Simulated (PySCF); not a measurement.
# From one method to the next for SbH (triplet), part 2 of 2

PySCF 2.14.0; each run moves one setting of the base script, with the edits that it forces. The steps go on from the part before.

### Step 5. Wb97 (UKS)

Edit 3 changes functional: none (Hartree–Fock) → wb97; SCF type: UHF → UKS; step after the SCF: mp2 → analyze.

File input.py:

```python
from pyscf import gto, dft

mol = gto.M(
    atom='Sb 0 0 0; H 0 0 1.938',
    basis='ano-rcc-vdzp',
    charge=0,
    spin=2,
    symmetry=True,
    verbose=4,
)
mf = dft.UKS(mol, xc='wb97')
mf = mf.sfx2c1e()
mf.kernel()
mf.analyze()
print('orbital energies (hartree):', [e[max(0, n-3):n+3].round(4) for e, n in zip(mf.mo_energy, mol.nelec)])
```

Command:

```bash
$ OMP_NUM_THREADS=1 python input.py
```

The program printed:

```text
[lines on the frontier levels of each cycle are left out]
[... 49 set-up lines left out, the same as in an earlier log ...]
XC functionals = wb97
    J.-D. Chai and M. Head-Gordon.,  J. Chem. Phys. 128, 084106 (2008)
[... 17 set-up lines left out, the same as in an earlier log ...]
init E= -6481.60915227497

cycle= 1 E= -6481.90013946193  delta_E= -0.291  |g|= 0.0671  |ddm|= 1.31
cycle= 2 E= -6481.90484227801  delta_E= -0.0047  |g|= 0.0363  |ddm|= 0.109
cycle= 3 E= -6481.90536747853  delta_E= -0.000525  |g|= 0.0115  |ddm|= 0.0254
cycle= 4 E= -6481.90547992447  delta_E= -0.000112  |g|= 0.00261  |ddm|= 0.0191
cycle= 5 E= -6481.90548602014  delta_E= -6.1e-06  |g|= 0.0012  |ddm|= 0.00372
cycle= 6 E= -6481.90548782666  delta_E= -1.81e-06  |g|= 0.000441  |ddm|= 0.0024
cycle= 7 E= -6481.905488554  delta_E= -7.27e-07  |g|= 0.00022  |ddm|= 0.00208
cycle= 8 E= -6481.90548884564  delta_E= -2.92e-07  |g|= 5.79e-05  |ddm|= 0.00207
cycle= 9 E= -6481.90548886529  delta_E= -1.96e-08  |g|= 5.61e-06  |ddm|= 0.000671
cycle= 10 E= -6481.90548886536  delta_E= -7.28e-11  |g|= 1.03e-06  |ddm|= 3.43e-05
Extra cycle  E= -6481.90548886536  delta_E= -6.37e-12  |g|= 4.48e-07  |ddm|= 2.15e-06
converged SCF energy = -6481.90548886536  <S^2> = 2.0022238  2S+1 = 3.0014822
**** SCF Summaries ****
Total Energy =                       -6481.905488865364532
Nuclear Repulsion Energy =              13.925716076842107
One-electron Energy =                -8928.231667856183776
Two-electron Energy =                 2432.400462913977208
Two-electron Coulomb Energy =         2605.554093151331017
DFT Exchange-Correlation Energy =     -173.153630237353838
TODO: total wave-function symmetry for Coov
alpha occupancy for each irrep:     A1  E1x  E1y  E2x  E2y  E3x  E3y
                                    13    6    6    0    0    0    0
beta  occupancy for each irrep:     A1  E1x  E1y  E2x  E2y  E3x  E3y
                                    13    5    5    0    0    0    0
**** MO energy ****
alpha MO #1 (A1 #1), energy= -1111.92880537726 occ= 1
alpha MO #2 (A1 #2), energy= -169.450344783671 occ= 1
alpha MO #3 (E1x #1), energy= -152.257764662418 occ= 1
alpha MO #4 (E1y #1), energy= -152.257764662418 occ= 1
alpha MO #5 (A1 #3), energy= -152.257335850192 occ= 1
alpha MO #6 (A1 #4), energy= -33.4174528192308 occ= 1
alpha MO #7 (E1x #2), energy= -27.7979363257458 occ= 1
alpha MO #8 (E1y #2), energy= -27.7979363257458 occ= 1
alpha MO #9 (A1 #5), energy= -27.7977359352416 occ= 1
alpha MO #10 (E2x #1), energy= -19.1745200889202 occ= 1
alpha MO #11 (E2y #1), energy= -19.1745200889202 occ= 1
alpha MO #12 (E1x #3), energy= -19.1743468493159 occ= 1
alpha MO #13 (E1y #3), energy= -19.1743468493159 occ= 1
alpha MO #14 (A1 #6), energy= -19.1742807857452 occ= 1
alpha MO #15 (A1 #7), energy= -5.6884662862417 occ= 1
alpha MO #16 (E1x #4), energy= -3.96353585902867 occ= 1
alpha MO #17 (E1y #4), energy= -3.96353585902867 occ= 1
alpha MO #18 (A1 #8), energy= -3.96252424097583 occ= 1
alpha MO #19 (E2x #2), energy= -1.42497207399635 occ= 1
alpha MO #20 (E2y #2), energy= -1.42497207399635 occ= 1
alpha MO #21 (E1x #5), energy= -1.42375559879336 occ= 1
alpha MO #22 (E1y #5), energy= -1.42375559879336 occ= 1
alpha MO #23 (A1 #9), energy= -1.42373170880119 occ= 1
alpha MO #24 (A1 #10), energy= -0.681057901709472 occ= 1
alpha MO #25 (A1 #11), energy= -0.399259216853185 occ= 1
alpha MO #26 (E1x #6), energy= -0.315619549911308 occ= 1
alpha MO #27 (E1y #6), energy= -0.315619549911308 occ= 1
alpha MO #28 (A1 #12), energy= 0.0547154994637618 occ= 0
alpha MO #29 (A1 #13), energy= 0.2650658557788 occ= 0
alpha MO #30 (E1x #7), energy= 0.305589313134857 occ= 0
alpha MO #31 (E1y #7), energy= 0.305589313134857 occ= 0
alpha MO #32 (A1 #14), energy= 0.340998035468844 occ= 0
alpha MO #33 (E1x #8), energy= 0.514654030912816 occ= 0
alpha MO #34 (E1y #8), energy= 0.514654030912816 occ= 0
alpha MO #35 (E2x #3), energy= 0.557302111397448 occ= 0
alpha MO #36 (E2y #3), energy= 0.557302111397448 occ= 0
alpha MO #37 (A1 #15), energy= 0.688457888219256 occ= 0
alpha MO #38 (A1 #16), energy= 0.840077906336024 occ= 0
alpha MO #39 (E1x #9), energy= 1.10092746966388 occ= 0
alpha MO #40 (E1y #9), energy= 1.10092746966388 occ= 0
alpha MO #41 (A1 #17), energy= 1.54285233041144 occ= 0
alpha MO #42 (E3x #1), energy= 1.86699818539379 occ= 0
alpha MO #43 (E3y #1), energy= 1.86699818539379 occ= 0
alpha MO #44 (E2x #4), energy= 1.86754299746063 occ= 0
alpha MO #45 (E2y #4), energy= 1.86754299746063 occ= 0
alpha MO #46 (E1x #10), energy= 1.88391754396264 occ= 0
alpha MO #47 (E1y #10), energy= 1.88391754396264 occ= 0
alpha MO #48 (A1 #18), energy= 2.00258803674078 occ= 0
beta  MO #1 (A1 #1), energy= -1111.92723421306 occ= 1
beta  MO #2 (A1 #2), energy= -169.449836672812 occ= 1
beta  MO #3 (A1 #3), energy= -152.256743356411 occ= 1
beta  MO #4 (E1x #1), energy= -152.256236223333 occ= 1
beta  MO #5 (E1y #1), energy= -152.256236223333 occ= 1
beta  MO #6 (A1 #4), energy= -33.4163186693814 occ= 1
beta  MO #7 (A1 #5), energy= -27.7970975886101 occ= 1
beta  MO #8 (E1x #2), energy= -27.7962223365462 occ= 1
beta  MO #9 (E1y #2), energy= -27.7962223365462 occ= 1
beta  MO #10 (A1 #6), energy= -19.1734854201442 occ= 1
beta  MO #11 (E1x #3), energy= -19.1733135913007 occ= 1
beta  MO #12 (E1y #3), energy= -19.1733135913007 occ= 1
beta  MO #13 (E2x #1), energy= -19.172691112318 occ= 1
beta  MO #14 (E2y #1), energy= -19.172691112318 occ= 1
beta  MO #15 (A1 #7), energy= -5.68539939505039 occ= 1
beta  MO #16 (A1 #8), energy= -3.96128894704117 occ= 1
beta  MO #17 (E1x #4), energy= -3.95970244692141 occ= 1
beta  MO #18 (E1y #4), energy= -3.95970244692141 occ= 1
beta  MO #19 (A1 #9), energy= -1.4206257260021 occ= 1
beta  MO #20 (E1x #5), energy= -1.41925867325188 occ= 1
beta  MO #21 (E1y #5), energy= -1.41925867325188 occ= 1
beta  MO #22 (E2x #2), energy= -1.41720038489562 occ= 1
beta  MO #23 (E2y #2), energy= -1.41720038489562 occ= 1
beta  MO #24 (A1 #10), energy= -0.617167652448503 occ= 1
beta  MO #25 (A1 #11), energy= -0.387934119819837 occ= 1
beta  MO #26 (E1x #6), energy= -0.0537741469657391 occ= 0
beta  MO #27 (E1y #6), energy= -0.0537741469657391 occ= 0
beta  MO #28 (A1 #12), energy= 0.0608850582114915 occ= 0
beta  MO #29 (A1 #13), energy= 0.268618463575535 occ= 0
beta  MO #30 (A1 #14), energy= 0.352327241872351 occ= 0
beta  MO #31 (E1x #7), energy= 0.354096716193272 occ= 0
beta  MO #32 (E1y #7), energy= 0.354096716193272 occ= 0
beta  MO #33 (E1x #8), energy= 0.539289289005939 occ= 0
beta  MO #34 (E1y #8), energy= 0.539289289005939 occ= 0
beta  MO #35 (E2x #3), energy= 0.595180545730486 occ= 0
beta  MO #36 (E2y #3), energy= 0.595180545730486 occ= 0
beta  MO #37 (A1 #15), energy= 0.682106751003642 occ= 0
beta  MO #38 (A1 #16), energy= 0.846686790197434 occ= 0
beta  MO #39 (E1x #9), energy= 1.10395825057727 occ= 0
beta  MO #40 (E1y #9), energy= 1.10395825057727 occ= 0
beta  MO #41 (A1 #17), energy= 1.54499035653224 occ= 0
beta  MO #42 (E2x #4), energy= 1.87272455360412 occ= 0
beta  MO #43 (E2y #4), energy= 1.87272455360412 occ= 0
beta  MO #44 (E3x #1), energy= 1.87409714326327 occ= 0
beta  MO #45 (E3y #1), energy= 1.87409714326327 occ= 0
beta  MO #46 (E1x #10), energy= 1.88724616660845 occ= 0
beta  MO #47 (E1y #10), energy= 1.88724616660845 occ= 0
beta  MO #48 (A1 #18), energy= 2.00323768719984 occ= 0
 ** Mulliken pop alpha/beta on meta-lowdin orthogonal AOs **
 ** Mulliken pop       alpha | beta **
pop of  0 Sb 1s        1.00000 | 1.00000
pop of  0 Sb 2s        1.00000 | 1.00000
pop of  0 Sb 3s        0.99999 | 0.99999
pop of  0 Sb 4s        1.00000 | 1.00000
pop of  0 Sb 5s        0.96572 | 0.95703
pop of  0 Sb 6s        0.00030 | 0.00052
pop of  0 Sb 2px       1.00000 | 1.00000
pop of  0 Sb 2py       1.00000 | 1.00000
pop of  0 Sb 2pz       1.00000 | 1.00000
pop of  0 Sb 3px       1.00000 | 1.00000
pop of  0 Sb 3py       1.00000 | 1.00000
pop of  0 Sb 3pz       1.00000 | 1.00000
pop of  0 Sb 4px       1.00000 | 1.00000
pop of  0 Sb 4py       1.00000 | 1.00000
pop of  0 Sb 4pz       1.00000 | 1.00000
pop of  0 Sb 5px       0.99854 | 0.00000
pop of  0 Sb 5py       0.99854 | 0.00000
pop of  0 Sb 5pz       0.51294 | 0.49645
pop of  0 Sb 6px       0.00129 | 0.00000
pop of  0 Sb 6py       0.00129 | 0.00000
pop of  0 Sb 6pz       0.00289 | 0.00175
pop of  0 Sb 3dxy      1.00000 | 1.00000
pop of  0 Sb 3dyz      1.00000 | 1.00000
pop of  0 Sb 3dz^2     1.00000 | 1.00000
pop of  0 Sb 3dxz      1.00000 | 1.00000
pop of  0 Sb 3dx2-y2    1.00000 | 1.00000
pop of  0 Sb 4dxy      0.99990 | 1.00000
pop of  0 Sb 4dyz      0.99993 | 0.99999
pop of  0 Sb 4dz^2     0.99984 | 0.99991
pop of  0 Sb 4dxz      0.99993 | 0.99999
pop of  0 Sb 4dx2-y2    0.99990 | 1.00000
pop of  0 Sb 5dxy      0.00010 | 0.00000
pop of  0 Sb 5dyz      0.00011 | 0.00001
pop of  0 Sb 5dz^2     0.00442 | 0.00326
pop of  0 Sb 5dxz      0.00011 | 0.00001
pop of  0 Sb 5dx2-y2    0.00010 | 0.00000
pop of  0 Sb 4f-3      0.00000 | 0.00000
pop of  0 Sb 4f-2      0.00000 | 0.00000
pop of  0 Sb 4f-1      0.00000 | 0.00000
pop of  0 Sb 4f+0      0.00006 | 0.00008
pop of  0 Sb 4f+1      0.00000 | 0.00000
pop of  0 Sb 4f+2      0.00000 | 0.00000
pop of  0 Sb 4f+3      0.00000 | 0.00000
pop of  1 H 1s        0.51222 | 0.53936
pop of  1 H 2s        0.00052 | 0.00067
pop of  1 H 2px       0.00013 | 0.00000
pop of  1 H 2py       0.00013 | 0.00000
pop of  1 H 2pz       0.00112 | 0.00098
In total            27.00000 | 25.00000
 ** Mulliken atomic charges   ( Nelec_alpha | Nelec_beta ) **
charge of  0Sb =      0.05513  (    26.48589     24.45898 )
charge of  1H =     -0.05513  (     0.51411      0.54102 )
Dipole moment(X, Y, Z, Debye): -0.00000,  0.00000, -0.64086
orbital energies (hartree): [array([-0.3993, -0.3156, -0.3156,  0.0547,  0.2651,  0.3056]), array([-1.4172, -0.6172, -0.3879, -0.0538, -0.0538,  0.0609])]
```

It took 35 s on 1 thread of Arm Neoverse V1, shared host.

This run: E(SCF) = -6481.905489 Eh, 10 cycles, ⟨S²⟩ = 2.002, μ = 0.64 D.

### Step 6. MP2

Edit 4 changes frozen orbitals: none → 18.

File input.py:

```python
from pyscf import gto, scf, mp

mol = gto.M(
    atom='Sb 0 0 0; H 0 0 1.938',
    basis='ano-rcc-vdzp',
    charge=0,
    spin=2,
    symmetry=True,
    verbose=4,
)
mf = scf.UHF(mol)
mf = mf.sfx2c1e()
mf.kernel()
mp.MP2(mf, frozen=18).kernel()
mf.dip_moment()
print('orbital energies (hartree):', [e[max(0, n-3):n+3].round(4) for e, n in zip(mf.mo_energy, mol.nelec)])
```

Command:

```bash
$ OMP_NUM_THREADS=1 python input.py
```

The program printed:

```text
[lines on the frontier levels of each cycle are left out]
[... 54 set-up lines left out, the same as in an earlier log ...]
init E= -6478.11751391255

cycle= 1 E= -6478.46176933588  delta_E= -0.344  |g|=  0.1  |ddm|= 1.32
cycle= 2 E= -6478.47272655944  delta_E= -0.011  |g|= 0.0417  |ddm|= 0.152
cycle= 3 E= -6478.47416842488  delta_E= -0.00144  |g|= 0.0182  |ddm|= 0.0512
cycle= 4 E= -6478.47461699591  delta_E= -0.000449  |g|= 0.00705  |ddm|= 0.0371
cycle= 5 E= -6478.47474181577  delta_E= -0.000125  |g|= 0.00487  |ddm|= 0.02
cycle= 6 E= -6478.47482598722  delta_E= -8.42e-05  |g|= 0.00346  |ddm|= 0.0198
cycle= 7 E= -6478.47490584899  delta_E= -7.99e-05  |g|= 0.00226  |ddm|= 0.0281
cycle= 8 E= -6478.47496628704  delta_E= -6.04e-05  |g|= 0.000607  |ddm|= 0.0449
cycle= 9 E= -6478.47496962916  delta_E= -3.34e-06  |g|= 0.000119  |ddm|= 0.0121
cycle= 10 E= -6478.47496967743  delta_E= -4.83e-08  |g|= 1.92e-05  |ddm|= 0.00119
cycle= 11 E= -6478.47496967803  delta_E= -6.04e-10  |g|= 3.5e-06  |ddm|= 6.04e-05
Extra cycle  E= -6478.47496967805  delta_E= -1.46e-11  |g|= 1.6e-06  |ddm|= 5.04e-06
converged SCF energy = -6478.47496967805  <S^2> = 2.0329129  2S+1 = 3.0218623

******** <class 'pyscf.mp.ump2.UMP2'> ********
nocc = (np.int64(9), np.int64(7)), nmo = (30, 30)
frozen orbitals 18
E(UMP2) = -6478.87030362506  E_corr = -0.395333947011675
E(SCS-UMP2) = -6478.82013228812  E_corr = -0.345162610066673
E_corr(same-spin) = -0.149120915016158
E_corr(oppo-spin) = -0.246213031995517
Dipole moment(X, Y, Z, Debye): -0.00000,  0.00000, -0.57632
orbital energies (hartree): [array([-0.3975, -0.3347, -0.3347,  0.0761,  0.2981,  0.3385]), array([-1.6189, -0.5968, -0.3901,  0.0211,  0.0211,  0.0967])]
```

It took 4.9 s on 1 thread of Arm Neoverse V1, shared host.

Result: E(SCF) = -6478.474970 Eh (no change), 11 cycles, E(MP2) − E(SCF) = -0.39533 Eh, ⟨S²⟩ = 2.033, μ = 0.58 D (of the SCF density).

### Step 7. Side by side

The summary covers parts 1 to 2.

```
        run  E(SCF) (hartree)  from base (eV)  cycles  gap, α spin (eV)  SCF dipole (D)                            after the SCF
       base      -6478.474970               0      11             11.18            0.58               MP2 correlation -12.849 eV
  SCF alone      -6478.474970          0.0000      11             11.18            0.58                                      n/a
o3lyp (UKS)      -6482.833017  not comparable       9              4.73            0.70                                      n/a
 wb97 (UKS)      -6481.905489  not comparable      10             10.08            0.64                                      n/a
        MP2      -6478.474970          0.0000      11             11.18            0.58  MP2 correlation -10.758 eV, core frozen
```

Wall time on 1 thread of Arm Neoverse V1, shared host, start-up included: base 4.9 s; SCF alone 4.6 s; o3lyp (UKS) 6.7 s; wb97 (UKS) 35 s; MP2 4.9 s.

**Reading.** Total energies of different functionals can't be compared with each other; differences within one functional can. The dearest run is “wb97 (UKS)”, at 35 s against 4.9 s.
